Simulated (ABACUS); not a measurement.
# NiMoIrPdW (P3m1) in ABACUS: single point with PBE

Aim: the single point of NiMoIrPdW with PBE.

Everything below comes from runs of ABACUS 3.10.1. Logs are shortened: lines on timing, memory, paths and dates and some standing lists are left out, and cuts for length are marked.

## Step 1: Starting point

It takes space group P3m1 (No. 156, trigonal). Conventional cell: a = 2.761 Å, b = 2.761 Å, c = 11.341 Å, α = 90.00°, β = 90.00°, γ = 120.00°. Ir (site symmetry 3m) is surrounded by 3 Mo at 2.66 Å and 6 Ir at 2.76 Å and 3 Pd at 2.84 Å. Around W (site symmetry 3m) lie 3 Ni at 2.59 Å and 1 Mo at 2.66 Å and 6 W at 2.76 Å. Around Pd (site symmetry 3m) lie 3 Ni at 2.68 Å and 6 Pd at 2.76 Å and 3 Ir at 2.84 Å. Around Mo (site symmetry 3m) lie 3 Ir at 2.66 Å and 1 W at 2.66 Å and 6 Mo at 2.76 Å. Around Ni (site symmetry 3m) lie 3 W at 2.59 Å and 3 Pd at 2.68 Å and 6 Ni at 2.76 Å.

The cell was built by a generator and needn't be a form met in nature.

## Step 2: Single point, PBE, collinear spin, ferromagnetic start

Contents of run_abacus.py:

```python
"""ABACUS run from a structure file: ASE reads it, the script writes STRU, KPT and INPUT."""
import re
import subprocess
from ase.io import read
from ase.units import Bohr

atoms = read("NiMoIrPdW.cif")
atoms = atoms[(-atoms.numbers).argsort(kind="stable")]  # ABACUS lists atoms element by element
pseudo = {'Ir': 'Ir.upf', 'W': 'W.upf', 'Pd': 'Pd.upf', 'Mo': 'Mo.upf', 'Ni': 'Ni.upf'}
orbital = {'Ir': 'Ir_confined-atom_7au_3s2p2d1f.orb', 'W': 'W_confined-atom_7au_3s2p2d1f.orb', 'Pd': 'Pd_confined-atom_7au_3s2p2d1f.orb', 'Mo': 'Mo_confined-atom_7au_3s2p2d1f.orb', 'Ni': 'Ni_confined-atom_7au_3s2p2d1f.orb'}
magmoms = [0.6, 0.0, 0.0, 1.0, 1.0]
kmesh = [6, 6, 2]
params = {
    'suffix': 'NiMoIrPdW',
    'calculation': 'scf',
    'basis_type': 'lcao',
    'pseudo_dir': './',
    'orbital_dir': './',
    'symmetry': 1,
    'dft_functional': 'pbe',
    'ecutwfc': 100,
    'pseudo_rcut': 7,
    'nspin': 2,
    'nbands': 52,
    'ks_solver': 'genelpa',
    'smearing_method': 'fd',
    'smearing_sigma': 0.00367493,
    'scf_thr': 1e-07,
    'scf_nmax': 100,
    'mixing_type': 'broyden',
    'mixing_beta': 0.4,
    'cal_force': 1,
    'cal_stress': 1,
    'out_mul': 1,
}

symbols = atoms.get_chemical_symbols()
elements = list(dict.fromkeys(symbols))
lines = ["ATOMIC_SPECIES"] + [f"{e} {atoms.get_masses()[symbols.index(e)]:.4f} {pseudo[e]}" for e in elements]
if orbital:
    lines += ["", "NUMERICAL_ORBITAL"] + [orbital[e] for e in elements]
lines += ["", "LATTICE_CONSTANT", f"{1 / Bohr:.10f}", "", "LATTICE_VECTORS"]
lines += [" ".join(f"{x:.10f}" for x in v) for v in atoms.cell]
lines += ["", "ATOMIC_POSITIONS", "Direct"]
for e in elements:
    lines += ["", e, "0.0", str(symbols.count(e))]
    for i, p in enumerate(atoms.get_scaled_positions(wrap=False)):
        if symbols[i] == e:
            mag = "" if magmoms is None else " mag " + " ".join(str(x) for x in (magmoms[i] if isinstance(magmoms[i], list) else [magmoms[i]]))
            lines.append(" ".join(f"{x:.10f}" for x in p) + " 1 1 1" + mag)
open("STRU", "w").write("\n".join(lines) + "\n")
open("KPT", "w").write("K_POINTS\n0\nGamma\n%d %d %d 0 0 0\n" % tuple(kmesh))
open("INPUT", "w").write("INPUT_PARAMETERS\n" + "".join(f"{k:<20s}{v}\n" for k, v in params.items()))

done = subprocess.run(['mpirun', '-np', '4', 'abacus'])
if done.returncode:
    raise SystemExit(done.returncode)
log = open("OUT.NiMoIrPdW/running_scf.log").read()
print("final energy (eV):", re.findall(r"FINAL_ETOT_IS (\S+)", log))
```

Contents of NiMoIrPdW.cif:

```cif
data_NiMoIrPdW
_cell_length_a 2.76078000
_cell_length_b 2.76077514
_cell_length_c 11.34051000
_cell_angle_alpha 90.00000000
_cell_angle_beta 90.00000000
_cell_angle_gamma 120.00005826
_space_group_name_H-M_alt 'P1'
_space_group_name_Hall 'P 1'
_space_group_IT_number 1
loop_
_space_group_symop_operation_xyz
'x,y,z'
loop_
_atom_site_label
_atom_site_type_symbol
_atom_site_symmetry_multiplicity
_atom_site_Wyckoff_symbol
_atom_site_fract_x
_atom_site_fract_y
_atom_site_fract_z
_atom_site_occupancy
Ni1 Ni 1 a 0.0000000000 0.0000000000 0.7091700000 1
Mo1 Mo 1 a 0.6666700000 0.3333300000 0.2942500000 1
Pd1 Pd 1 a 0.6666700000 0.3333300000 0.8990100000 1
Ir1 Ir 1 a 0.0000000000 0.0000000000 0.1060400000 1
W1 W 1 a 0.6666700000 0.3333300000 0.5292100000 1
```

Potentials or basis: PseudoDojo NC SR 0.4.1 PBE standard, DZP LCAO (the cutoffs set its grid).

On the command line:

```bash
$ OMP_NUM_THREADS=1 python run_abacus.py > log
```

running log:

```text
ABACUS v3.10.1

               Atomic-orbital Based Ab-initio Computation at UStc

 ------------------------------------------------------------------------------------

 READING GENERAL INFORMATION
                           global_out_dir = OUT.NiMoIrPdW/
                           global_in_card = INPUT
                               pseudo_dir = ./
                              orbital_dir = ./
                                    DSIZE = 4
                                    GSIZE = 1

 READING UNITCELL INFORMATION
                                    ntype = 5
                  lattice constant (Bohr) = 1.88973
              lattice constant (Angstrom) = 1

 READING ATOM TYPE 1
                               atom label = Ir
                      L=0, number of zeta = 3
                      L=1, number of zeta = 2
                      L=2, number of zeta = 2
                      L=3, number of zeta = 1
             number of atom for this type = 1
               magnetization of element 1 = 0.6

 READING ATOM TYPE 2
                               atom label = W
                      L=0, number of zeta = 3
                      L=1, number of zeta = 2
                      L=2, number of zeta = 2
                      L=3, number of zeta = 1
             number of atom for this type = 1
               magnetization of element 2 = 0

 READING ATOM TYPE 3
                               atom label = Pd
                      L=0, number of zeta = 3
                      L=1, number of zeta = 2
                      L=2, number of zeta = 2
                      L=3, number of zeta = 1
             number of atom for this type = 1
               magnetization of element 3 = 0

 READING ATOM TYPE 4
                               atom label = Mo
                      L=0, number of zeta = 3
                      L=1, number of zeta = 2
                      L=2, number of zeta = 2
                      L=3, number of zeta = 1
             number of atom for this type = 1
               magnetization of element 4 = 1

 READING ATOM TYPE 5
                               atom label = Ni
                      L=0, number of zeta = 3
                      L=1, number of zeta = 2
                      L=2, number of zeta = 2
                      L=3, number of zeta = 1
             number of atom for this type = 1
               magnetization of element 5 = 1

                        TOTAL ATOM NUMBER = 5
DIRECT COORDINATES
    atom                   x                   y                   z     mag                  vx                  vy                  vz
taud_Ir1            0.0000000000        0.0000000000        0.1060400000  0.6000        0.0000000000        0.0000000000        0.0000000000
taud_W1            0.6666700000        0.3333300000        0.5292100000  0.0000        0.0000000000        0.0000000000        0.0000000000
taud_Pd1            0.6666700000        0.3333300000        0.8990100000  0.0000        0.0000000000        0.0000000000        0.0000000000
taud_Mo1            0.6666700000        0.3333300000        0.2942500000  1.0000        0.0000000000        0.0000000000        0.0000000000
taud_Ni1            0.0000000000        0.0000000000        0.7091700000  1.0000        0.0000000000        0.0000000000        0.0000000000

                          Volume (Bohr^3) = 505.152
                             Volume (A^3) = 74.8558

 Lattice vectors: (Cartesian coordinate: in unit of a_0)
             +2.76078                  +0                  +0
             -1.38039             +2.3909                  +0
                   +0                  +0            +11.3405
 Reciprocal vectors: (Cartesian coordinate: in unit of 2 pi/a_0)
            +0.362216           +0.209126                  -0
                   -0           +0.418253                  -0
                   +0                  -0          +0.0881795
 The esolver type has been set to : ksdft_lcao

                PAO radial cut off (Bohr) = 7

 Read in pseudopotential file is Ir.upf
                     pseudopotential type = NC
          exchange-correlation functional = PBE
                 nonlocal core correction = 1
                        valence electrons = 17
                                     lmax = 3
                           number of zeta = 4
                     number of projectors = 8
                           L of projector = 0
                           L of projector = 0
                           L of projector = 1
                           L of projector = 1
[... 175 lines left out ...]
ibrav of real space lattice: 11. Orthorhombic C (base-centered)
ibrav of reciprocal lattice: 04. Hexagonal cell
(which should be 11).
                               nkstot_ibz = 40
K-POINTS REDUCTION ACCORDING TO SYMMETRY
     IBZ    DIRECT_X    DIRECT_Y    DIRECT_Z  WEIGHT  ibz2bz
       1  0.00000000  0.00000000  0.00000000  0.0139       0
       2  0.16666667  0.00000000  0.00000000  0.0278       1
       3  0.33333333  0.00000000  0.00000000  0.0278       2
       4  0.50000000  0.00000000  0.00000000  0.0139       3
       5  0.00000000  0.16666667  0.00000000  0.0278       6
       6  0.16666667  0.16666667  0.00000000  0.0278       7
[... 22 lines left out ...]
      29  0.33333333 -0.16666667  0.50000000  0.0278      46
      30 -0.16666667  0.16666667  0.50000000  0.0278      47
[... 10 further k points ...]

                               nkstot now = 40
[... K-POINTS DIRECT COORDINATES: 40 rows ...]

           k-point number in this process = 40
       minimum distributed K point number = 40
                             nks(nspin=2) = 80
                          nkstot(nspin=2) = 80

[... K-POINTS CARTESIAN COORDINATES: 80 rows ...]

[... K-POINTS DIRECT COORDINATES: 80 rows ...]

 SETUP PLANE WAVES FOR WAVE FUNCTIONS
     energy cutoff for wavefunc (unit:Ry) = 100
              fft grid for wave functions = [ 36, 36, 144 ]
                    number of plane waves = 12101
                         number of sticks = 241

 PARALLEL PW FOR WAVE FUNCTIONS
     PROC   COLUMNS(POT)             PW
        1             60           3024
        2             61           3031
        3             60           3024
        4             60           3022
 --------------- sum -------------------
        4            241          12101

 SET NONLOCAL PSEUDOPOTENTIAL PROJECTORS
 SET NONLOCAL PSEUDOPOTENTIAL PROJECTORS
 SET NONLOCAL PSEUDOPOTENTIAL PROJECTORS
 SET NONLOCAL PSEUDOPOTENTIAL PROJECTORS
 SET NONLOCAL PSEUDOPOTENTIAL PROJECTORS
 max number of nonlocal projetors among all species is 8

 -------------------------------------------
 SELF-CONSISTENT
 -------------------------------------------

 SETUP SEARCHING RADIUS FOR PROGRAM TO SEARCH ADJACENT ATOMS
                  longest orb rcut (Bohr) = 7
   longest nonlocal projector rcut (Bohr) = 2.3
                     search radius (Bohr) = 18.6
              searching radius is (Bohr)) = 18.6
         searching radius unit is (Bohr)) = 1.89
                         PeriodicBoundary = 1
                        Radius(unit:lat0) = 9.84
                                   glayer = [ 6, 6, 2 ]
                             glayer_minus = [ 5, 5, 1 ]

Find the coordinate range of the input atom(unit:lat0).
                                  min_tau = [ -20.7, -12, -10.1 ]
                                  max_tau = [ 22.1, 12.8, 21.5 ]
                                BoxNumber = [ 11, 11, 3 ]

 SETUP EXTENDED REAL SPACE GRID FOR GRID INTEGRATION
                          real space grid = [ 36, 36, 144 ]
                 big cell numbers in grid = [ 9, 9, 36 ]
             meshcell numbers in big cell = [ 4, 4, 4 ]
                        extended fft grid = [ 14, 14, 12 ]
                dimension of extened grid = [ 38, 38, 61 ]
                            UnitCellTotal = 75
              Atom number in sub-FFT-grid = 5
    Local orbitals number in sub-FFT-grid = 130
                                ParaV.nnr = 149565

                                 init_chg = atomic

 LCAO ALGORITHM --------------- ION=   1  ELEC=   1--------------------------------
          total magnetism (Bohr mag/cell) = 0.5322
       absolute magnetism (Bohr mag/cell) = 0.640806
                        nelec for spin up = 40.7661
                      nelec for spin down = 40.2339
[... 466 lines left out ...]
 Density error is 6.94843600594e-08
----------------------------------------------------------
     Energy           Rydberg                 eV
----------------------------------------------------------
 E_KohnSham     -1129.0249119664     -15361.1719866921
 E_KS(sigma->0) -1129.0228262661     -15361.1436092827
 E_Harris       -1129.0249548926     -15361.1725707324
 E_band         -51.6337452564       -702.5131445675
 E_one_elec     -445.1355449443      -6056.3797935779
 E_Hartree      274.1244575992       3729.6545845084
 E_xc           -182.6412865508      -2484.9621871416
 E_Ewald        -775.3683666698      -10549.4278356623
 E_entropy(-TS) -0.0041714007        -0.0567548187
 E_descf        0.0000000000         0.0000000000
 E_exx          0.0000000000         0.0000000000
 E_Fermi        1.5015898161         20.4301775571
----------------------------------------------------------

 charge density convergence is achieved
 final etot is -15361.171987 eV
 EFERMI = 20.430177557 eV

 STATE ENERGY(eV) AND OCCUPATIONS    NSPIN == 2
SPIN UP :
 1/40 kpoint (Cartesian) = 0.0000 0.0000 0.0000 (2133 pws)
       1       -82.4059      0.0138889
       2       -71.9982      0.0138889
       3       -63.7275      0.0138889
       4       -53.4515      0.0138889
       5       -42.9493      0.0138889
       6       -42.6457      0.0138889
[... 314 lines left out ...]
      51        30.7551        0.00000
      52        31.7863        0.00000

[... levels at 74 further k points ...]

-------------------------------------------------
 Total Magnetism (uB)
-------------------------------------------------
                        Ir1        -0.1520100228
                         W1        -0.0830913749
                        Pd1        -0.0709536151
                        Mo1        -0.0250498086
                        Ni1        -0.3833939898
-------------------------------------------------

 correction force for each atom along direction 1 is 1.33791e-09
 correction force for each atom along direction 2 is -7.38749e-10
 correction force for each atom along direction 3 is 6.34549e-06
------------------------------------------------------------------------------------------
 TOTAL-FORCE (eV/Angstrom)
------------------------------------------------------------------------------------------
                       Ir1         0.0000734559        -0.0000352886        -0.0851654418
                        W1        -0.0000227668         0.0000078474        -0.1256382294
                       Pd1        -0.0000279442         0.0000127210         0.0153907349
                       Mo1        -0.0000585043         0.0000279327         0.0750679520
                       Ni1         0.0000357595        -0.0000132124         0.1203449843
------------------------------------------------------------------------------------------

----------------------------------------------------------------
 TOTAL-STRESS (KBAR)
----------------------------------------------------------------
        15.5540777955        -0.0017697376        -0.0013502775
        -0.0017697376        15.5535365851         0.0008366495
        -0.0013502775         0.0008366495       -10.1773052743
----------------------------------------------------------------
 TOTAL-PRESSURE: 6.976770 KBAR

 --------------------------------------------
 !FINAL_ETOT_IS -15361.1719866920702771 eV
 --------------------------------------------
```

Wall time 1.9 min (4 MPI ranks of Intel Xeon Platinum 8488C (Sapphire Rapids), shared host); peak memory 1.6 GiB.

What came out:

| Item | Value |
| --- | --- |
| Free energy | -15361.1720 eV |
| Pressure | 0.7 GPa |
| Largest force | 0.126 eV/Å |
| Band gap on the k mesh | none (metal or under the smearing width) |
| Net moment | -0.71 μB per cell |
| Absolute moment | 0.75 μB per cell |
| Site moments | Ir -0.15; W -0.08; Pd -0.07; Mo -0.03; Ni -0.38 μB |
| Mulliken charges | Ir -0.20; W +0.17; Pd +0.12; Mo +0.09; Ni -0.18 e |

Forces on the atoms (eV/Å):
```
Ir   0.000  0.000 -0.085
W    0.000  0.000 -0.126
Pd   0.000  0.000  0.015
Mo   0.000  0.000  0.075
Ni   0.000  0.000  0.120
```

Stress tensor (GPa, compression positive):
```
 1.56  0.00  0.00
 0.00  1.56  0.00
 0.00  0.00 -1.02
```

Caveat: the k mesh is coarse (spacing up to 0.44 Å⁻¹), so the values aren't converged; the atomic orbitals were generated for these runs and aren't a published set; Mulliken charges move with the basis; this set's palladium file may shift the pressure by some GPa; the basis of atomic orbitals isn't converged, which shifts pressures, moduli and gaps. The run has no spin-orbit coupling, so splittings on Ir, W are missing.
